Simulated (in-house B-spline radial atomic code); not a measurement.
# Ts²⁺: excited configurations in jj coupling

Aim: the energies of several excited configurations of Ts²⁺ above a reference configuration, each from its own self-consistent run.

Program: in-house B-spline radial atomic code version 1. Level of theory: Dirac-Hartree-Fock, average of configuration, Fermi nucleus, basis-set limit. These are calculated values, not measurements, unless marked.

### 1 The system

* element: tennessine (Z = 117)
* charge: +2
* electrons: 115
* configuration: 1s2 2s2 2p6 3s2 3p6 3d10 4s2 4p6 4d10 4f14 5s2 5p6 5d10 5f14 6s2 6p6 6d10 7s2 7p-2 7p+1
* Hamiltonian: Dirac-Coulomb
* nucleus: Fermi, rms radius 6.129 fm

In configurations, a minus sign after the shell means j = l − 1/2 and a plus sign j = l + 1/2; the count of electrons follows.

The configuration is taken from the isoelectronic series, and need not be the lowest at this charge.

Settings of the run:

```ini
Z = 117
electrons = 115.0
configuration = 1s2 2s2 2p6 3s2 3p6 3d10 4s2 4p6 4d10 4f14 5s2 5p6 5d10 5f14 6s2 6p6 6d10 7s2 7p-2 7p+1
hamiltonian = dirac
method = hf
spin_polarised = False
nucleus = fermi
rms_radius = 6.128898200322215
mass_number = 294
atomic_mass = 294.21084
speed_of_light = 137.035999084
```

The reference is known from an earlier run: -53491.621304 hartree in all. Up to eight levels, counted from the top:

| orbital | occupation | energy (eV) | <r> (bohr) |
| --- | --- | --- | --- |
| 5f5/2 | 6 | -177.98 | 0.6203 |
| 5f7/2 | 8 | -168.53 | 0.6344 |
| 6p3/2 | 4 | -122.36 | 1.088 |
| 6d3/2 | 4 | -58.549 | 1.309 |
| 6d5/2 | 6 | -51.727 | 1.380 |
| 7s1/2 | 2 | -46.580 | 1.860 |
| 7p1/2 | 2 | -32.920 | 2.108 |
| 7p3/2 | 1 | -22.086 | 2.779 |

### 2 Configuration 1s2 2s2 2p6 3s2 3p6 3d10 4s2 4p6 4d10 4f14 5s2 5p6 5d-4 5d+5 5f14 6s2 6p6 6d10 7s2 7p-1 7p+2 7g-1

Settings of the run:

```ini
Z = 117
electrons = 115.0
configuration = 1s2 2s2 2p6 3s2 3p6 3d10 4s2 4p6 4d10 4f14 5s2 5p6 5d-4 5d+5 5f14 6s2 6p6 6d10 7s2 7p-1 7p+2 7g-1
hamiltonian = dirac
method = hf
spin_polarised = False
nucleus = fermi
rms_radius = 6.128898200322215
mass_number = 294
atomic_mass = 294.21084
speed_of_light = 137.035999084
```

From the run's result record (rounded, not every field):

```text
status: converged
scf [iteration, energy, orbital gradient]:
  - [1, -53461.8177361, 4.98]
  - [2, -53475.787423, 0.381]
  - [3, -53476.5824612, 0.161]
  - [4, -53476.6799893, 0.0669]
  - [5, -53476.693604, 0.0132]
  - [6, -53476.694786, 0.000928]
  - [7, -53476.6948012, 0.000284]
  - [8, -53476.694803, 3.16e-05]
  - [9, -53476.694803, 4.1e-06]
  - [10, -53476.694803, 4.35e-07]
energy [hartree]: {"total": -53476.694803, "kinetic": 80615.530403, "nuclear": -151886.255811, "coulomb": 18526.3264324, "exact_exchange": -732.295827575}
breit [hartree]: {"gaunt": 106.0039, "retardation": -10.51998, "frequency_dependence": -3.081748}
qed [hartree]: {"uehling": -43.67159, "wichmann_kroll": 2.813031}
recoil [hartree]: 0.04429633
orbitals [hartree, bohr; first row names the columns]:
  - ["name", "occ", "eps", "<r>"]
  - ["1s1/2", 2.0, -7989.651, 0.0089872]
  - ["2s1/2", 2.0, -1671.367, 0.036795]
  - ["2p1/2", 2.0, -1633.5176, 0.028064]
  - ["2p3/2", 4.0, -1117.8247, 0.042392]
  - ["3s1/2", 2.0, -458.53273, 0.098371]
  - ["3p1/2", 2.0, -439.08743, 0.090409]
  - ["3p3/2", 4.0, -312.60721, 0.11587]
  - ["3d3/2", 4.0, -281.37834, 0.098624]
  - ["3d5/2", 6.0, -261.19139, 0.10535]
  - ["4s1/2", 2.0, -137.74448, 0.21136]
  - ["4p1/2", 2.0, -127.89888, 0.20632]
  - ["4p3/2", 4.0, -91.00629, 0.25143]
  - ["4d3/2", 4.0, -75.509175, 0.24246]
  - ["4d5/2", 6.0, -69.817845, 0.25441]
  - ["4f5/2", 6.0, -49.59468, 0.23306]
  - ["4f7/2", 8.0, -47.913945, 0.23844]
  - ["5s1/2", 2.0, -39.723661, 0.41656]
  - ["5p1/2", 2.0, -35.129967, 0.42132]
  - ["5p3/2", 4.0, -24.169609, 0.50564]
  - ["5d3/2", 4.0, -17.390275, 0.52899]
  - ["5d5/2", 5.0, -15.852103, 0.55562]
  - ["5f5/2", 6.0, -7.4670707, 0.6134]
  - ["5f7/2", 8.0, -7.0512715, 0.62782]
  - ["6s1/2", 2.0, -9.7742565, 0.8246]
  - ["6p1/2", 2.0, -7.9067431, 0.86604]
  - ["6p3/2", 4.0, -5.1838644, 1.0678]
  - ["6d3/2", 4.0, -2.7513049, 1.2558]
  - ["6d5/2", 6.0, -2.4866046, 1.3271]
  - ["7s1/2", 2.0, -2.1649831, 1.7846]
  - ["7p1/2", 1.0, -1.6593723, 1.9745]
  - ["7p3/2", 2.0, -1.1520675, 2.52]
  - ["7g7/2", 1.0, -0.092269566, 20.998]
sum_r [bohr^k]: {"-1": 1299.603, "1": 79.34384, "2": 565.8395}
energy_minus_base [hartree]: 14.9265014
```

It took 4.3 s on 1 thread, shared host.

energy_minus_base is the energy less that of the reference run.

### 3 Run with 1s2 2s2 2p6 3s2 3p6 3d10 4s2 4p6 4d10 4f14 5s2 5p6 5d10 5f14 6s2 6p-2 6p+3 6d10 6g+1 7s2 7p+3

Settings of the run:

```ini
Z = 117
electrons = 115.0
configuration = 1s2 2s2 2p6 3s2 3p6 3d10 4s2 4p6 4d10 4f14 5s2 5p6 5d10 5f14 6s2 6p-2 6p+3 6d10 6g+1 7s2 7p+3
hamiltonian = dirac
method = hf
spin_polarised = False
nucleus = fermi
rms_radius = 6.128898200322215
mass_number = 294
atomic_mass = 294.21084
speed_of_light = 137.035999084
```

From the record:

```text
status: converged
scf [iteration, energy, orbital gradient]:
  - [1, -53471.8906609, 4.98]
  - [2, -53485.4414652, 0.392]
  - [3, -53486.3653393, 0.156]
  - [4, -53486.4464969, 0.0642]
  - [5, -53486.4593611, 0.0126]
  - [6, -53486.4602969, 0.00125]
  - [7, -53486.4603306, 0.000668]
  - [8, -53486.4603368, 0.000191]
  - [9, -53486.4603378, 3.7e-05]
  - [10, -53486.4603378, 1.19e-05]
  - [11, -53486.4603378, 3.85e-06]
  - [12, -53486.4603378, 9.44e-07]
energy [hartree]: {"total": -53486.4603378, "kinetic": 80620.3413513, "nuclear": -151931.906944, "coulomb": 18559.0923726, "exact_exchange": -733.98711793}
breit [hartree]: {"gaunt": 106.0032, "retardation": -10.52119, "frequency_dependence": -3.079961}
qed [hartree]: {"uehling": -43.66841, "wichmann_kroll": 2.812803}
recoil [hartree]: 0.04428924
orbitals [hartree, bohr; first row names the columns]:
  - ["name", "occ", "eps", "<r>"]
  - ["1s1/2", 2.0, -7989.2309, 0.0089872]
  - ["2s1/2", 2.0, -1670.9145, 0.036795]
  - ["2p1/2", 2.0, -1633.0634, 0.028064]
  - ["2p3/2", 4.0, -1117.3778, 0.042393]
  - ["3s1/2", 2.0, -458.10951, 0.098375]
  - ["3p1/2", 2.0, -438.65751, 0.090413]
  - ["3p3/2", 4.0, -312.19217, 0.11588]
  - ["3d3/2", 4.0, -280.94821, 0.098631]
  - ["3d5/2", 6.0, -260.77962, 0.10535]
  - ["4s1/2", 2.0, -137.36131, 0.21138]
  - ["4p1/2", 2.0, -127.50777, 0.20635]
  - ["4p3/2", 4.0, -90.633707, 0.25149]
  - ["4d3/2", 4.0, -75.128172, 0.24253]
  - ["4d5/2", 6.0, -69.464114, 0.25421]
  - ["4f5/2", 6.0, -49.213299, 0.23316]
  - ["4f7/2", 8.0, -47.542923, 0.23856]
  - ["5s1/2", 2.0, -39.430867, 0.41728]
  - ["5p1/2", 2.0, -34.815078, 0.42205]
  - ["5p3/2", 4.0, -23.986138, 0.50759]
  - ["5d3/2", 4.0, -17.138162, 0.53097]
  - ["5d5/2", 6.0, -15.625287, 0.55496]
  - ["5f5/2", 6.0, -7.2592436, 0.61899]
  - ["5f7/2", 8.0, -6.9097654, 0.63255]
  - ["6s1/2", 2.0, -9.6287997, 0.8276]
  - ["6p1/2", 2.0, -7.7966636, 0.87215]
  - ["6p3/2", 3.0, -4.9623055, 1.0451]
  - ["6d3/2", 4.0, -2.7262683, 1.2609]
  - ["6d5/2", 6.0, -2.4613008, 1.3459]
  - ["6g9/2", 1.0, -0.12577698, 14.485]
  - ["7s1/2", 2.0, -2.1525839, 1.7966]
  - ["7p3/2", 3.0, -1.3478228, 2.5312]
sum_r [bohr^k]: {"-1": 1299.993, "1": 73.09249, "2": 305.491}
energy_minus_base [hartree]: 5.16096664
```

It took 2.5 s on 1 thread, shared host.

### 4 1s2 2s2 2p6 3s2 3p6 3d10 4s2 4p6 4d10 4f14 5s2 5p6 5d10 5f-6 5f+7 6s2 6p6 6d10 7s2 7p+3 8g-1

Settings of the run:

```ini
Z = 117
electrons = 115.0
configuration = 1s2 2s2 2p6 3s2 3p6 3d10 4s2 4p6 4d10 4f14 5s2 5p6 5d10 5f-6 5f+7 6s2 6p6 6d10 7s2 7p+3 8g-1
hamiltonian = dirac
method = hf
spin_polarised = False
nucleus = fermi
rms_radius = 6.128898200322215
mass_number = 294
atomic_mass = 294.21084
speed_of_light = 137.035999084
```

From the record:

```text
status: converged
scf [iteration, energy, orbital gradient]:
  - [1, -53469.933383, 4.98]
  - [2, -53484.0543851, 0.374]
  - [3, -53484.7580343, 0.156]
  - [4, -53484.852232, 0.0649]
  - [5, -53484.8661323, 0.0134]
  - [6, -53484.8672076, 0.000901]
  - [7, -53484.8672184, 0.000167]
  - [8, -53484.8672192, 4.65e-05]
  - [9, -53484.8672193, 3.26e-06]
  - [10, -53484.8672193, 3.32e-07]
energy [hartree]: {"total": -53484.8672193, "kinetic": 80621.7907399, "nuclear": -151899.970967, "coulomb": 18526.7348796, "exact_exchange": -733.421871635}
breit [hartree]: {"gaunt": 106.0295, "retardation": -10.52552, "frequency_dependence": -3.083513}
qed [hartree]: {"uehling": -43.66932, "wichmann_kroll": 2.812872}
recoil [hartree]: 0.04429024
orbitals [hartree, bohr; first row names the columns]:
  - ["name", "occ", "eps", "<r>"]
  - ["1s1/2", 2.0, -7989.517, 0.0089872]
  - ["2s1/2", 2.0, -1671.2452, 0.036796]
  - ["2p1/2", 2.0, -1633.3792, 0.028065]
  - ["2p3/2", 4.0, -1117.7183, 0.042393]
  - ["3s1/2", 2.0, -458.49009, 0.098375]
  - ["3p1/2", 2.0, -439.0358, 0.090415]
  - ["3p3/2", 4.0, -312.57107, 0.11588]
  - ["3d3/2", 4.0, -281.33177, 0.098633]
  - ["3d5/2", 6.0, -261.1495, 0.10535]
  - ["4s1/2", 2.0, -137.73369, 0.21136]
  - ["4p1/2", 2.0, -127.87864, 0.20633]
  - ["4p3/2", 4.0, -90.997639, 0.25143]
  - ["4d3/2", 4.0, -75.490786, 0.24249]
  - ["4d5/2", 6.0, -69.821568, 0.25414]
  - ["4f5/2", 6.0, -49.583618, 0.23309]
  - ["4f7/2", 8.0, -47.892893, 0.23875]
  - ["5s1/2", 2.0, -39.761188, 0.41682]
  - ["5p1/2", 2.0, -35.146449, 0.42161]
  - ["5p3/2", 4.0, -24.263793, 0.5059]
  - ["5d3/2", 4.0, -17.426209, 0.52947]
  - ["5d5/2", 6.0, -15.842472, 0.5533]
  - ["5f5/2", 6.0, -7.5120126, 0.61458]
  - ["5f7/2", 7.0, -7.1439322, 0.62802]
  - ["6s1/2", 2.0, -9.8456076, 0.82521]
  - ["6p1/2", 2.0, -7.9677564, 0.86747]
  - ["6p3/2", 4.0, -5.2631267, 1.0668]
  - ["6d3/2", 4.0, -2.8132934, 1.2479]
  - ["6d5/2", 6.0, -2.5639225, 1.3283]
  - ["7s1/2", 2.0, -2.2079987, 1.7837]
  - ["7p3/2", 3.0, -1.190935, 2.4957]
  - ["8g7/2", 1.0, -0.070707097, 28.426]
sum_r [bohr^k]: {"-1": 1299.72, "1": 87.14558, "2": 982.8245}
energy_minus_base [hartree]: 6.75408519
```

Run time: 4.2 s. Hardware: 1 thread, shared host.

(Part 1 of 2 ends here.)
